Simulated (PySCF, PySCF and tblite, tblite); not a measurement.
# C6H7FO2: conformers and averaged spectra

Which conformers does C6H7FO2 (`C=CC(F)(C=C)C(=O)O`) populate, and what do their averaged NMR parameters look like?

Computed with tblite 0.8.0 (tight binding) and PySCF 2.14.0 (DFT, with response routines of our own); each step states its level. Atoms count from 0 throughout.

### Step 1. The molecule as given

16 atoms, charge 0, multiplicity 1; geometry from: MMFF94s geometry.

Bonds of the start (Å): C0–C1 1.35, C0–H10 1.08, C0–H9 1.08, C1–C2 1.50, C1–H11 1.10, C2–C4 1.52, C2–C6 1.56, C2–F3 1.39, C4–C5 1.34, C4–H12 1.08, C5–H13 1.08, C5–H14 1.09, C6–O7 1.23, C6–O8 1.35, O8–H15 0.99.

### Step 2. GFN2-xTB relaxation, conformer 1

What the job is given:

```
{"job": {"xc": "GFN2-xTB", "basis": "xTB", "kind": "relax"}, "charge": 0, "multiplicity": 1}
C      2.568900     0.100700    -0.428700
C      1.389800    -0.021900     0.214100
C      0.025900     0.078700    -0.400200
F      0.153000     0.323000    -1.757700
C     -0.717800    -1.238900    -0.246900
C     -1.709200    -1.564900     0.590500
C     -0.720200     1.272100     0.274900
O     -0.821700     1.486800     1.485100
O     -1.316200     2.112200    -0.591100
H      2.589000     0.297400    -1.492000
H      3.503500     0.013900     0.095400
H      1.411300    -0.221000     1.297500
H     -0.382400    -1.998700    -0.943600
H     -2.132500    -2.561700     0.571400
H     -2.106800    -0.862700     1.329900
H     -1.742100     2.793900    -0.010200
```

On the command line:

```console
> OMP_NUM_THREADS=1 python ens_run.py task.json out
```

The driver reads the study from task.json and runs its stages one after another.

The log of the run:

```text
step      E/eV     max force
  0    -794.79405    2.489
  1    -794.87038    2.383
  2    -794.92830    0.688
  3    -794.94478    0.510
  4    -794.97287    0.392
  5    -794.98405    0.281
  6    -794.99378    0.293
  7    -795.00114    0.217
  8    -795.00554    0.146
  9    -795.00780    0.113
 10    -795.00959    0.134
 11    -795.01122    0.186
 12    -795.01261    0.090
 13    -795.01368    0.095
 14    -795.01465    0.100
 15    -795.01592    0.100
 16    -795.01715    0.085
 17    -795.01799    0.060
 18    -795.01846    0.049
 19    -795.01881    0.048
 20    -795.01920    0.057
 21    -795.01969    0.061
 22    -795.02024    0.056
 23    -795.02074    0.057
 24    -795.02117    0.052
 25    -795.02160    0.048
 26    -795.02210    0.058
 27    -795.02269    0.069
 28    -795.02336    0.067
 29    -795.02419    0.082
 30    -795.02528    0.116
 31    -795.02654    0.115
 32    -795.02759    0.072
 33    -795.02830    0.064
 34    -795.02891    0.078
 35    -795.02959    0.078
 36    -795.03047    0.074
 37    -795.03157    0.096
 38    -795.03287    0.092
 39    -795.03435    0.104
 40    -795.03584    0.113
 41    -795.03685    0.279
 42    -795.03856    0.113
 43    -795.04029    0.100
 44    -795.04241    0.163
 45    -795.04434    0.186
 46    -795.04636    0.159
 47    -795.04793    0.119
 48    -795.04895    0.125
 49    -795.05059    0.087
 50    -795.05233    0.097
 51    -795.05377    0.097
 52    -795.05504    0.071
 53    -795.05601    0.066
 54    -795.05672    0.057
 55    -795.05704    0.058
 56    -795.05733    0.046
 57    -795.05764    0.040
 58    -795.05789    0.036
 59    -795.05789    0.036
 60    -795.05796    0.029
 61    -795.05806    0.025
 62    -795.05811    0.025
 63    -795.05816    0.020
 64    -795.05819    0.020
 65    -795.05823    0.016
 66    -795.05832    0.027
 67    -795.05838    0.022
 68    -795.05844    0.021
 69    -795.05851    0.026
 70    -795.05860    0.034
 71    -795.05872    0.036
 72    -795.05883    0.030
 73    -795.05893    0.028
 74    -795.05902    0.024
 75    -795.05909    0.024
 76    -795.05916    0.021
 77    -795.05923    0.021
 78    -795.05928    0.018
 79    -795.05932    0.017
 80    -795.05935    0.017
 81    -795.05940    0.018
 82    -795.05945    0.024
 83    -795.05952    0.022
 84    -795.05960    0.026
 85    -795.05972    0.027
 86    -795.05987    0.033
 87    -795.06003    0.038
 88    -795.06019    0.033
 89    -795.06033    0.027
 90    -795.06045    0.022
 91    -795.06052    0.018
 92    -795.06058    0.015
 93    -795.06062    0.013
 94    -795.06064    0.010
 95    -795.06065    0.008
 96    -795.06066    0.007
 97    -795.06066    0.006
 98    -795.06067    0.005
 99    -795.06067    0.004
100    -795.06067    0.004
```

Run time: 0.92 s. Hardware: 1 thread of Arm Neoverse N1, shared host.

Relaxing gained 0.267 eV and moved the atoms by 0.34 Å on average (rms).

**GFN2-xTB relaxation, conformer 2**

What the job is given:

```
{"job": {"xc": "GFN2-xTB", "basis": "xTB", "kind": "relax"}, "charge": 0, "multiplicity": 1}
C      2.343800    -0.376300     0.756400
C      1.264900    -0.613700    -0.030300
C     -0.098200    -0.015300     0.167700
F     -0.104500     0.822000     1.250100
C     -0.507200     0.775200    -1.060400
C     -0.801300     2.086000    -1.091900
C     -1.119500    -1.167000     0.334700
O     -1.344500    -2.062000    -0.460900
O     -1.789600    -1.151200     1.512800
H      2.270600     0.309600     1.604100
H      3.288100    -0.851800     0.562000
H      1.378400    -1.317100    -0.848700
H     -0.571400     0.218200    -1.989300
H     -1.074100     2.581700    -2.015500
H     -0.757100     2.698600    -0.184100
H     -2.386100    -1.927800     1.481900
```

The log of the run:

```text
step      E/eV     max force
  0    -794.86209    2.269
  1    -794.94250    1.713
  2    -794.99170    0.580
  3    -795.00465    0.441
  4    -795.02597    0.442
  5    -795.03781    0.269
  6    -795.04681    0.238
  7    -795.05229    0.176
  8    -795.05584    0.136
  9    -795.05815    0.106
 10    -795.05947    0.099
 11    -795.06013    0.087
 12    -795.06047    0.040
 13    -795.06047    0.040
 14    -795.06059    0.035
 15    -795.06075    0.038
 16    -795.06085    0.039
 17    -795.06105    0.037
 18    -795.06117    0.052
 19    -795.06129    0.027
 20    -795.06142    0.026
 21    -795.06155    0.033
 22    -795.06165    0.034
 23    -795.06177    0.030
 24    -795.06189    0.033
 25    -795.06200    0.032
 26    -795.06209    0.017
 27    -795.06215    0.016
 28    -795.06220    0.014
 29    -795.06223    0.016
 30    -795.06225    0.012
 31    -795.06227    0.013
 32    -795.06229    0.010
 33    -795.06230    0.009
 34    -795.06231    0.008
 35    -795.06232    0.006
 36    -795.06233    0.004
 37    -795.06233    0.004
```

Wall time 0.39 s (1 thread of Arm Neoverse N1, shared host).

The energy fell by 0.200 eV, and the atoms moved 0.06 Å (root mean square).

### Step 3. GFN2-xTB relaxation, conformer 3

What the job is given:

```
{"job": {"xc": "GFN2-xTB", "basis": "xTB", "kind": "relax"}, "charge": 0, "multiplicity": 1}
C      1.623200    -1.221700     1.006700
C      1.385600    -0.655300    -0.202000
C      0.085300    -0.195000    -0.793500
F      0.007300    -0.725300    -2.065200
C     -1.144100    -0.695600    -0.036100
C     -1.973900    -0.025500     0.773000
C      0.132900     1.365000    -0.884600
O      0.355300     2.156100     0.034400
O     -0.100200     1.846500    -2.121700
H      0.816000    -1.398300     1.730000
H      2.616700    -1.507600     1.301600
H      2.243600    -0.514500    -0.846300
H     -1.362300    -1.744300    -0.217000
H     -2.808700    -0.530500     1.235000
H     -1.835000     1.032800     1.023300
H     -0.049200     2.822200    -2.002100
```

The log of the run:

```text
step      E/eV     max force
  0    -794.71782    2.519
  1    -794.80635    2.373
  2    -794.87402    0.701
  3    -794.89269    0.518
  4    -794.92049    0.471
  5    -794.93335    0.330
  6    -794.94445    0.310
  7    -794.95196    0.260
  8    -794.95713    0.162
  9    -794.95991    0.112
 10    -794.96218    0.136
 11    -794.96417    0.166
 12    -794.96594    0.131
 13    -794.96746    0.083
 14    -794.96893    0.098
 15    -794.97042    0.135
 16    -794.97179    0.115
 17    -794.97279    0.064
 18    -794.97346    0.064
 19    -794.97404    0.067
 20    -794.97475    0.076
 21    -794.97576    0.088
 22    -794.97702    0.100
 23    -794.97823    0.097
 24    -794.97915    0.093
 25    -794.97990    0.061
 26    -794.98059    0.076
 27    -794.98116    0.056
 28    -794.98156    0.058
 29    -794.98191    0.062
 30    -794.98240    0.075
 31    -794.98318    0.105
 32    -794.98418    0.098
 33    -794.98503    0.072
 34    -794.98563    0.058
 35    -794.98627    0.066
 36    -794.98721    0.082
 37    -794.98861    0.117
 38    -794.99043    0.149
 39    -794.99264    0.145
 40    -794.99541    0.115
 41    -794.99884    0.143
 42    -795.00282    0.126
 43    -795.00632    0.157
 44    -795.00851    0.148
 45    -794.99385    0.700
 46    -795.01096    0.094
 47    -795.01209    0.087
 48    -795.01472    0.107
 49    -795.01541    0.082
 50    -795.01694    0.121
 51    -795.01800    0.113
 52    -795.01917    0.076
 53    -795.01983    0.075
 54    -795.02055    0.082
 55    -795.02162    0.107
 56    -795.02310    0.110
 57    -795.02458    0.107
 58    -795.02558    0.077
 59    -795.02620    0.065
 60    -795.02669    0.055
 61    -795.02733    0.060
 62    -795.02792    0.072
 63    -795.02844    0.058
 64    -795.02871    0.031
 65    -795.02871    0.031
 66    -795.02878    0.023
 67    -795.02895    0.032
 68    -795.02902    0.036
 69    -795.02910    0.035
 70    -795.02917    0.031
 71    -795.02923    0.021
 72    -795.02930    0.021
 73    -795.02935    0.025
 74    -795.02939    0.020
 75    -795.02943    0.015
 76    -795.02947    0.018
 77    -795.02950    0.017
 78    -795.02953    0.018
 79    -795.02958    0.021
 80    -795.02962    0.017
 81    -795.02967    0.020
 82    -795.02972    0.021
 83    -795.02979    0.031
 84    -795.02986    0.034
 85    -795.02995    0.025
 86    -795.03004    0.025
 87    -795.03014    0.031
 88    -795.03028    0.039
 89    -795.03044    0.043
 90    -795.03060    0.030
 91    -795.03073    0.029
 92    -795.03086    0.034
 93    -795.03105    0.053
 94    -795.03129    0.059
 95    -795.03147    0.040
 96    -795.03158    0.028
 97    -795.03167    0.031
 98    -795.03176    0.028
 99    -795.03186    0.023
100    -795.03196    0.025
101    -795.03206    0.024
102    -795.03215    0.022
103    -795.03225    0.027
104    -795.03235    0.029
105    -795.03244    0.024
106    -795.03252    0.026
107    -795.03259    0.023
108    -795.03267    0.024
109    -795.03276    0.026
110    -795.03283    0.020
111    -795.03288    0.015
112    -795.03292    0.015
113    -795.03295    0.017
114    -795.03299    0.018
115    -795.03303    0.018
116    -795.03306    0.016
117    -795.03309    0.014
118    -795.03314    0.017
119    -795.03319    0.020
120    -795.03326    0.021
121    -795.03335    0.021
122    -795.03345    0.025
123    -795.03358    0.029
124    -795.03367    0.036
125    -795.03382    0.040
126    -795.03395    0.035
127    -795.03426    0.034
128    -795.03438    0.031
129    -795.03459    0.031
130    -795.03471    0.032
131    -795.03483    0.029
132    -795.03497    0.021
133    -795.03508    0.024
134    -795.03511    0.020
135    -795.03514    0.016
136    -795.03517    0.013
137    -795.03520    0.018
138    -795.03524    0.021
139    -795.03529    0.024
140    -795.03535    0.024
141    -795.03545    0.027
142    -795.03553    0.034
143    -795.03568    0.034
144    -795.03578    0.028
145    -795.03587    0.018
146    -795.03592    0.017
147    -795.03597    0.014
148    -795.03601    0.014
149    -795.03605    0.017
150    -795.03609    0.013
151    -795.03610    0.023
152    -795.03613    0.010
153    -795.03614    0.009
154    -795.03617    0.010
155    -795.03618    0.010
156    -795.03621    0.010
157    -795.03622    0.010
158    -795.03624    0.010
159    -795.03625    0.010
160    -795.03627    0.009
161    -795.03628    0.008
162    -795.03629    0.008
163    -795.03631    0.008
164    -795.03633    0.009
165    -795.03634    0.009
166    -795.03635    0.008
167    -795.03636    0.010
168    -795.03637    0.012
169    -795.03638    0.009
170    -795.03639    0.012
171    -795.03640    0.008
172    -795.03641    0.014
173    -795.03643    0.013
174    -795.03645    0.011
175    -795.03648    0.016
176    -795.03652    0.018
177    -795.03650    0.042
178    -795.03656    0.010
179    -795.03657    0.008
180    -795.03659    0.013
181    -795.03660    0.014
182    -795.03663    0.012
183    -795.03665    0.011
184    -795.03667    0.007
185    -795.03668    0.013
186    -795.03669    0.008
187    -795.03670    0.007
188    -795.03671    0.008
189    -795.03671    0.004
190    -795.03671    0.004
191    -795.03672    0.005
192    -795.03672    0.006
193    -795.03673    0.005
194    -795.03673    0.004
195    -795.03673    0.005
196    -795.03674    0.005
197    -795.03674    0.003
```

Wall time 1.8 s (1 thread of Arm Neoverse N1, shared host).

Relaxing gained 0.319 eV and moved the atoms by 0.68 Å on average (rms).

GFN2-xTB relaxation, conformer 4:

What the job is given:

```
{"job": {"xc": "GFN2-xTB", "basis": "xTB", "kind": "relax"}, "charge": 0, "multiplicity": 1}
C     -2.200500    -0.863800    -0.122400
C     -0.912400    -1.138600     0.032000
C      0.242100    -0.220100     0.426300
F      0.954100    -0.855300     1.387400
C      1.132300     0.006400    -0.772800
C      2.427800    -0.319000    -0.855700
C     -0.259000     1.154200     0.980600
O     -0.404200     1.450700     2.167600
O     -0.591400     2.066200     0.044200
H     -2.620000     0.136600     0.004800
H     -2.913900    -1.648400    -0.390200
H     -0.597900    -2.180200    -0.095500
H      0.660900     0.479100    -1.633800
H      3.012800    -0.123200    -1.754900
H      2.943500    -0.779900    -0.016700
H     -0.881500     2.844300     0.587600
```

The log of the run:

```text
step      E/eV     max force
  0    -794.74355    2.556
  1    -794.81174    2.813
  2    -794.87057    0.661
  3    -794.88847    0.602
  4    -794.93036    0.461
  5    -794.94212    0.368
  6    -794.94907    0.177
  7    -794.95221    0.169
  8    -794.95469    0.155
  9    -794.95675    0.112
 10    -794.95894    0.114
 11    -794.96108    0.133
 12    -794.96306    0.113
 13    -794.96466    0.093
 14    -794.96588    0.114
 15    -794.96687    0.090
 16    -794.96769    0.066
 17    -794.96828    0.066
 18    -794.96868    0.047
 19    -794.96902    0.053
 20    -794.96938    0.059
 21    -794.96990    0.070
 22    -794.97052    0.073
 23    -794.97110    0.056
 24    -794.97151    0.042
 25    -794.97187    0.053
 26    -794.97226    0.065
 27    -794.97268    0.058
 28    -794.97307    0.049
 29    -794.97344    0.042
 30    -794.97387    0.051
 31    -794.97435    0.054
 32    -794.97477    0.049
 33    -794.97508    0.053
 34    -794.97538    0.052
 35    -794.97575    0.059
 36    -794.97620    0.066
 37    -794.97664    0.052
 38    -794.97704    0.044
 39    -794.97747    0.059
 40    -794.97800    0.076
 41    -794.97863    0.072
 42    -794.97927    0.063
 43    -794.97993    0.060
 44    -794.98073    0.083
 45    -794.98170    0.096
 46    -794.98287    0.102
 47    -794.98426    0.103
 48    -794.98598    0.103
 49    -794.98784    0.148
 50    -794.98863    0.274
 51    -794.99001    0.238
 52    -794.99173    0.109
 53    -794.99258    0.081
 54    -794.99453    0.125
 55    -794.99548    0.083
 56    -794.99669    0.072
 57    -794.99738    0.066
 58    -794.99822    0.071
 59    -794.99887    0.073
 60    -794.99946    0.096
 61    -795.00014    0.087
 62    -795.00118    0.080
 63    -795.00281    0.094
 64    -795.00459    0.142
 65    -795.00631    0.090
 66    -795.00763    0.140
 67    -795.00884    0.129
 68    -795.01003    0.095
 69    -795.01110    0.080
 70    -795.01208    0.089
 71    -795.01321    0.084
 72    -795.01449    0.089
 73    -795.01535    0.103
 74    -795.01582    0.088
 75    -795.01628    0.051
 76    -795.01666    0.038
 77    -795.01666    0.038
 78    -795.01676    0.035
 79    -795.01707    0.047
 80    -795.01735    0.055
 81    -795.01759    0.053
 82    -795.01784    0.057
 83    -795.01814    0.050
 84    -795.01861    0.070
 85    -795.01910    0.080
 86    -795.01959    0.058
 87    -795.02009    0.057
 88    -795.02058    0.075
 89    -795.02107    0.073
 90    -795.02154    0.057
 91    -795.02195    0.046
 92    -795.02226    0.041
 93    -795.02253    0.044
 94    -795.02278    0.038
 95    -795.02300    0.041
 96    -795.02319    0.036
 97    -795.02336    0.027
 98    -795.02351    0.027
 99    -795.02364    0.028
100    -795.02376    0.036
101    -795.02388    0.034
102    -795.02399    0.026
103    -795.02410    0.030
104    -795.02422    0.035
105    -795.02436    0.035
106    -795.02452    0.028
107    -795.02466    0.035
108    -795.02479    0.039
109    -795.02494    0.041
110    -795.02510    0.041
111    -795.02525    0.031
112    -795.02537    0.025
113    -795.02546    0.046
114    -795.02553    0.024
115    -795.02559    0.018
116    -795.02563    0.013
117    -795.02565    0.011
118    -795.02568    0.012
119    -795.02570    0.014
120    -795.02573    0.010
121    -795.02574    0.009
122    -795.02576    0.009
123    -795.02578    0.010
124    -795.02579    0.007
125    -795.02580    0.007
126    -795.02580    0.006
127    -795.02581    0.005
128    -795.02582    0.004
129    -795.02582    0.004
130    -795.02582    0.005
131    -795.02583    0.007
132    -795.02583    0.006
133    -795.02584    0.003
```

It took 1.2 s on 1 thread of Arm Neoverse N1, shared host.

Gain 0.282 eV; displacement 0.46 Å root mean square.

(Part 1 of 4 ends here.)
